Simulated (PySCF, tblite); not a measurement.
**C₂H₉GeNSi₂: geometry, infrared bands and NMR shifts**

Aim: predict the infrared bands and NMR shifts of C₂H₉GeNSi₂ (`N#C[SiH2][SiH2][CH2][GeH3]`).

Computed with tblite 0.8.0 and PySCF 2.14.0, with density-fitted response routines of our own, on a single molecule in the gas phase. Atoms count from 0, in the outputs and in this text.

## 1. Starting geometry

15 atoms, charge 0, multiplicity 1; geometry from: force field or distance geometry start.

Bonds of the start (Å): N0–C1 1.17, C1–Si2 1.79, Si2–Si3 2.24, Si3–C4 1.89, C4–Ge5 1.94, Si2–H6 1.48, Si2–H7 1.47, Si3–H8 1.47, Si3–H9 1.46, C4–H10 1.11, C4–H11 1.10, Ge5–H12 1.56, Ge5–H13 1.55, Ge5–H14 1.55.

## 2. Geometry optimisation with GFN2-xTB

Job settings and geometry (Å):

```
{"job": {"kind": "relax", "xc": "GFN2-xTB", "basis": "xTB"}, "charge": 0, "multiplicity": 1}
N      3.446200    -0.041900     1.243500
C      2.666600     0.450800     0.516100
Si     1.477300     1.202300    -0.597600
Si     0.045800    -0.353500    -1.328300
C     -0.718400    -1.259900     0.138100
Ge    -1.863300    -0.046800     1.135200
H      0.724400     2.256700     0.108900
H      2.176200     1.801700    -1.745400
H      0.792300    -1.332200    -2.140400
H     -1.013400     0.259100    -2.128600
H     -1.330700    -2.106200    -0.246900
H      0.081200    -1.650600     0.792200
H     -1.005400     1.092000     1.758800
H     -2.551000    -0.830300     2.276300
H     -2.932200     0.566900     0.196100
```

Launch:

```console
> OMP_NUM_THREADS=1 python probes_run.py task.json out
```

This one command runs all jobs of the session in turn.

What it wrote:

```text
step      E/eV     max force
  0    -464.80867    4.804
  1    -464.42446   14.562
  2    -464.98505    0.735
  3    -465.01047    0.450
  4    -465.06630    0.677
  5    -465.07802    0.495
  6    -465.09935    0.345
  7    -465.10951    0.378
  8    -465.12367    0.321
  9    -465.13026    0.217
 10    -465.13404    0.161
 11    -465.13696    0.205
 12    -465.14035    0.190
 13    -465.14258    0.103
 14    -465.14371    0.063
 15    -465.14432    0.059
 16    -465.14492    0.071
 17    -465.14563    0.067
 18    -465.14623    0.053
 19    -465.14660    0.048
 20    -465.14684    0.036
 21    -465.14706    0.037
 22    -465.14730    0.040
 23    -465.14754    0.042
 24    -465.14775    0.039
 25    -465.14796    0.036
 26    -465.14820    0.048
 27    -465.14847    0.053
 28    -465.14871    0.039
 29    -465.14887    0.029
 30    -465.14900    0.025
 31    -465.14918    0.054
 32    -465.14947    0.076
 33    -465.14984    0.070
 34    -465.15017    0.048
 35    -465.15037    0.033
 36    -465.15048    0.035
 37    -465.15059    0.042
 38    -465.15073    0.034
 39    -465.15087    0.036
 40    -465.15096    0.024
 41    -465.15100    0.014
 42    -465.15102    0.013
 43    -465.15104    0.013
 44    -465.15107    0.023
 45    -465.15112    0.026
 46    -465.15115    0.017
 47    -465.15118    0.015
 48    -465.15120    0.013
 49    -465.15122    0.017
 50    -465.15126    0.023
 51    -465.15130    0.022
 52    -465.15135    0.015
 53    -465.15139    0.018
 54    -465.15144    0.032
 55    -465.15153    0.043
 56    -465.15165    0.041
 57    -465.15172    0.021
 58    -465.15176    0.019
 59    -465.15178    0.017
 60    -465.15182    0.025
 61    -465.15190    0.037
 62    -465.15203    0.041
 63    -465.15215    0.029
 64    -465.15224    0.017
 65    -465.15229    0.017
 66    -465.15234    0.026
 67    -465.15243    0.032
 68    -465.15253    0.026
 69    -465.15260    0.014
 70    -465.15264    0.015
 71    -465.15267    0.014
 72    -465.15271    0.019
 73    -465.15279    0.034
 74    -465.15294    0.055
 75    -465.15311    0.059
 76    -465.15324    0.040
 77    -465.15336    0.024
 78    -465.15350    0.025
 79    -465.15364    0.038
 80    -465.15389    0.060
 81    -465.15402    0.029
 82    -465.15422    0.042
 83    -465.15435    0.035
 84    -465.15453    0.031
 85    -465.15470    0.032
 86    -465.15481    0.053
 87    -465.15493    0.070
 88    -465.15512    0.074
 89    -465.15535    0.066
 90    -465.15571    0.073
 91    -465.15613    0.037
 92    -465.15514    0.460
 93    -465.15655    0.046
 94    -465.15670    0.032
 95    -465.15552    0.498
 96    -465.15705    0.028
 97    -465.15727    0.026
 98    -465.15617    0.593
 99    -465.15802    0.026
100    -465.15843    0.038
101    -465.15784    0.634
102    -465.15959    0.027
103    -465.16000    0.055
104    -465.16025    0.188
105    -465.16089    0.104
106    -465.16114    0.046
107    -465.16238    0.135
108    -465.16360    0.073
109    -465.16458    0.168
110    -465.16517    0.079
111    -465.16562    0.068
112    -465.16570    0.107
113    -465.16578    0.050
114    -465.16584    0.017
115    -465.16599    0.038
116    -465.16614    0.052
117    -465.16632    0.048
118    -465.16644    0.027
119    -465.16652    0.016
120    -465.16655    0.013
121    -465.16657    0.011
122    -465.16660    0.013
123    -465.16662    0.012
124    -465.16665    0.013
125    -465.16667    0.013
126    -465.16669    0.012
127    -465.16672    0.016
128    -465.16675    0.016
129    -465.16678    0.011
130    -465.16679    0.010
131    -465.16681    0.011
132    -465.16684    0.019
133    -465.16688    0.026
134    -465.16693    0.027
135    -465.16698    0.022
136    -465.16703    0.016
137    -465.16707    0.013
138    -465.16710    0.013
139    -465.16712    0.016
140    -465.16714    0.016
141    -465.16716    0.012
142    -465.16718    0.012
143    -465.16720    0.011
144    -465.16721    0.008
```

Step by step: (not every step is listed) (the energy doesn't fall at every step)

```
step  energy from step 0 (eV)  largest force (eV/Å)
   0                   0.0000                4.8037
   1                   0.3842               14.5620
   2                  -0.1764                0.7352
   3                  -0.2018                0.4497
   4                  -0.2576                0.6772
   5                  -0.2693                0.4949
   6                  -0.2907                0.3449
   7                  -0.3008                0.3777
   8                  -0.3150                0.3215
  21                  -0.3384                0.0371
  34                  -0.3415                0.0481
  47                  -0.3425                0.0146
  60                  -0.3431                0.0252
  73                  -0.3441                0.0341
  86                  -0.3461                0.0529
  99                  -0.3494                0.0256
 112                  -0.3570                0.1066
 125                  -0.3580                0.0127
 138                  -0.3584                0.0132
 139                  -0.3585                0.0163
 140                  -0.3585                0.0155
 141                  -0.3585                0.0118
 142                  -0.3585                0.0122
 143                  -0.3585                0.0106
 144                  -0.3585                0.0084
```

Distances of close pairs at the start and the end, largest changes first:

```
   bond  before (Å)  after (Å)  change (Å)
Si2–Si3       2.237      2.321      +0.084
 C1–Si2       1.794      1.869      +0.074
Ge5–H12       1.556      1.493      -0.063
Ge5–H14       1.550      1.499      -0.050
Ge5–H13       1.546      1.498      -0.048
  N0–C1       1.175      1.146      -0.028
 C4–Ge5       1.943      1.966      +0.023
 C4–H10       1.113      1.090      -0.023
```

The final coordinates are the input of the step that follows.

## 3. Infrared spectrum with GFN2-xTB

Job settings and geometry (Å):

```
{"job": {"kind": "ir", "xc": "GFN2-xTB", "basis": "xTB"}, "charge": 0, "multiplicity": 1}
N      2.511546     0.335969     1.876160
C      2.171996     0.711600     0.847574
Si     1.534497     1.239316    -0.827820
Si    -0.046381    -0.320783    -1.500738
C     -0.699050    -1.294817    -0.003594
Ge    -1.638592    -0.171335     1.308439
H      1.060155     2.607992    -0.590392
H      2.746421     1.309635    -1.652157
H      0.516322    -1.289030    -2.457375
H     -1.182887     0.326515    -2.174776
H     -1.375571    -2.080226    -0.342152
H      0.129581    -1.790771     0.503360
H     -0.728268     0.832114     1.936239
H     -2.249782    -0.997203     2.398651
H     -2.754399     0.589012     0.656669
```

What it wrote:

```text
mode    cm-1     km/mol
  1      24.1      3.38
  2      50.2      1.10
  3      64.2      3.26
  4      99.4      3.26
  5     126.9      0.10
  6     179.2      4.20
  7     250.2      7.23
  8     313.1      2.66
  9     351.6     43.72
 10     426.1      8.46
 11     436.6      0.68
 12     455.7     20.15
 13     481.5     72.09
 14     526.8     11.03
 15     577.4     12.74
 16     594.6     88.89
 17     621.0     50.23
 18     663.2    327.66
 19     678.4    207.84
 20     727.8    344.47
 21     757.6    307.45
 22     778.1    170.26
 23     798.7    264.11
 24     811.5    159.82
 25     862.3     90.57
 26     868.2    109.25
 27    1004.8      3.72
 28    1106.5     60.58
 29    1432.7      0.34
 30    1966.7    156.21
 31    2044.1    425.80
 32    2075.8    438.03
 33    2170.0    258.42
 34    2183.2    230.78
 35    2218.7    525.54
 36    2226.4    186.65
 37    2340.3     48.39
 38    2956.5     38.93
 39    2965.2     13.31
```

The strongest bands and the atoms that carry them (share of the mass-weighted mode):

```
cm⁻¹  km/mol                                 atoms
 663   327.7   H8 19 %, Si2 19 %, C4 14 %, H6 12 %
 728   344.5  C4 22 %, H9 17 %, H10 15 %, H11 13 %
 758   307.4                     C4 37 %, Si3 19 %
 799   264.1  H9 14 %, H14 14 %, H13 13 %, H8 13 %
2044   425.8                    H13 49 %, H14 48 %
2076   438.0                    H12 81 %, H13 10 %
2170   258.4                      H8 79 %, H9 13 %
2219   525.5                      H6 73 %, H7 18 %
```

## 4. Nuclear shieldings: PBE0/pcSseg-1

Same as in step 3 but for these lines:

```diff
@@ -1,2 +1,2 @@
-{"job": {"kind": "ir", "xc": "GFN2-xTB", "basis": "xTB"}, "charge": 0, "multiplicity": 1}
+{"job": {"kind": "nmr", "xc": "PBE0", "basis": "pcSseg-1"}, "charge": 0, "multiplicity": 1}
 N      2.511546     0.335969     1.876160
```

Level: GIAO PBE0/pcSseg-1 NMR shielding, non-relativistic, gas phase.

What it wrote:

```text
coarse grid: 57968 points
cycle   1  E = -2791.3354652997  dE = -4.196e-01  |g| = 9.339e-01  |ddm| = 3.579e+00
cycle   2  E = -2791.2049272696  dE =  1.305e-01  |g| = 1.156e+00  |ddm| = 1.116e+00
cycle   3  E = -2791.3879726427  dE = -1.830e-01  |g| = 3.980e-01  |ddm| = 8.504e-01
cycle   4  E = -2791.4207748027  dE = -3.280e-02  |g| = 8.169e-02  |ddm| = 2.352e-01
cycle   5  E = -2791.4218621349  dE = -1.087e-03  |g| = 1.963e-02  |ddm| = 6.561e-02
cycle   6  E = -2791.4219688462  dE = -1.067e-04  |g| = 4.069e-03  |ddm| = 2.179e-02
cycle   7  E = -2791.4219719156  dE = -3.069e-06  |g| = 8.887e-04  |ddm| = 3.884e-03
final grid: 118648 points
cycle   8  E = -2791.4219841812  dE = -1.777e-08  |g| = 1.166e-03  |ddm| = 2.877e-03
cycle   9  E = -2791.4219836110  dE =  5.703e-07  |g| = 2.067e-03  |ddm| = 2.339e-03
cycle  10  E = -2791.4219844222  dE = -8.112e-07  |g| = 4.653e-04  |ddm| = 1.334e-03
cycle  11  E = -2791.4219844682  dE = -4.601e-08  |g| = 4.646e-05  |ddm| = 3.199e-04
cycle  12  E = -2791.4219844686  dE = -3.611e-10  |g| = 4.461e-06  |ddm| = 4.392e-05
converged SCF energy = -2791.4219844686

GIAO shielding tensors (ppm)
atom      isotropic    diamagn.    paramagn.     s11        s22        s33       span
  0 N     -103.841     337.941    -441.781   -306.152   -300.790    295.420    601.572
  1 C       64.402     264.938    -200.536    -49.123    -44.891    287.222    336.345
  2 Si     452.329     879.939    -427.610    425.728    461.595    469.663     43.935
  3 Si     425.971     881.009    -455.038    399.642    404.176    474.094     74.452
  4 C      201.616     257.350     -55.733    193.623    199.406    211.820     18.196
  5 Ge    1561.227    2757.665   -1196.438   1484.464   1510.663   1688.553    204.089
  6 H       27.407      28.405      -0.998     24.604     24.968     32.649      8.045
  7 H       27.504      27.252       0.252     23.623     25.328     33.561      9.939
  8 H       27.257      29.242      -1.985     23.131     24.774     33.865     10.734
  9 H       27.667      29.808      -2.140     24.109     25.773     33.120      9.011
 10 H       31.412      30.979       0.433     24.774     28.465     40.998     16.223
 11 H       31.365      33.911      -2.546     26.803     27.831     39.461     12.659
 12 H       27.830      31.857      -4.028     20.259     24.564     38.666     18.408
 13 H       27.829      29.784      -1.956     20.906     22.083     40.497     19.591
 14 H       28.208      30.408      -2.199     21.482     23.409     39.735     18.253
```

Run time: 52 s. Hardware: 1 thread of Arm Neoverse N1, shared host; peak memory 0.98 GiB.

Shifts follow as δ = σ(reference) − σ, with reference shieldings (ppm) from runs at the same level and on the same kind of geometry: ¹H TMS 31.72, ¹³C TMS 186.9, ²⁹Si TMS 349.2, ¹⁵N NH3 267.7, ⁷³Ge GeMe4 1331. The references are single molecules in the gas phase, so shifts against H2O, NH3, PH3, H3PO4 or CFCl3 are not on the usual liquid scales and can be off by tens of ppm. Atoms listed in one row are averaged.

```
        atoms                                 environment  σ (ppm)  δ (ppm)
           C1                              nitrile carbon     64.4    122.5
           C4                 sp3 CH2 bonded to Ge and Si    201.6    -14.7
       H6, H7       hydrogen on a silicon bonded to C, Si    27.46     4.26
       H8, H9       hydrogen on a silicon bonded to C, Si    27.46     4.25
H12, H13, H14         hydrogen on a germanium bonded to C    27.96     3.76
     H10, H11  hydrogen on an sp3 CH2 bonded to Ge and Si    31.39     0.33
           N0                            nitrile nitrogen   -103.8    371.6
          Si3                silicon bonded to C, Si, 2 H    426.0    -76.8
          Si2                silicon bonded to C, Si, 2 H    452.3   -103.2
          Ge5                  germanium bonded to C, 3 H     1561     -230
```

The run also stored atomic charges by several schemes (e):

```
atoms  Mulliken    IAO  Hirshfeld  ESP fit
   N0     -0.21  -0.20      -0.20    -0.40
   C1     -0.19  -0.14      -0.03     0.20
  Si2      0.39   0.43       0.29     0.17
  Si3      0.33   0.47       0.26     0.37
   C4     -0.79  -0.77      -0.23    -0.51
  Ge5      0.21   0.48       0.30     0.35
```

Mayer bond orders: N0–C1 2.92, C1–Si2 0.82, Si2–Si3 0.89, Si3–C4 0.92, C4–Ge5 0.94.

## 5. Results

| quantity | value |
| --- | --- |
| strongest single infrared mode (GFN2-xTB) | 2219 cm⁻¹, 526 km/mol |
| zero-point energy (GFN2-xTB) | 56.1 kcal/mol |
| ¹³C shifts against TMS (PBE0/pcSseg-1) | 122.5, -14.7 ppm |
| ¹H shifts against TMS (PBE0/pcSseg-1, means over atoms taken as alike) | 4.26, 4.25, 3.76, 0.33 ppm |
| ¹⁵N shifts against NH3 (PBE0/pcSseg-1) | 371.6 ppm |
| ²⁹Si shifts against TMS (PBE0/pcSseg-1) | -76.8, -103.2 ppm |
| ⁷³Ge shifts against GeMe4 (PBE0/pcSseg-1) | -230 ppm |

**Reading.** The optimisation took 144 steps and gained 0.359 eV; among the close pairs (by a distance rule), Si2–Si3 changed most, from 2.237 to 2.321 Å. No mode is imaginary among the 39: a minimum at this level. The strongest single mode, at 2219 cm⁻¹, moves mainly H6. GFN2-xTB is a fitted tight-binding method: band positions and strengths are rough. Its intensities can rank the bands wrongly. C1 (nitrile carbon) lies farthest downfield among carbon, at 122.5 ppm; typical of a nitrile. At PBE0/pcSseg-1: The largest span, 602 ppm, is at N0, where the paramagnetic term is -442 ppm. Spin-orbit coupling is left out, which matters for shieldings and couplings at and beside the heavy atoms.
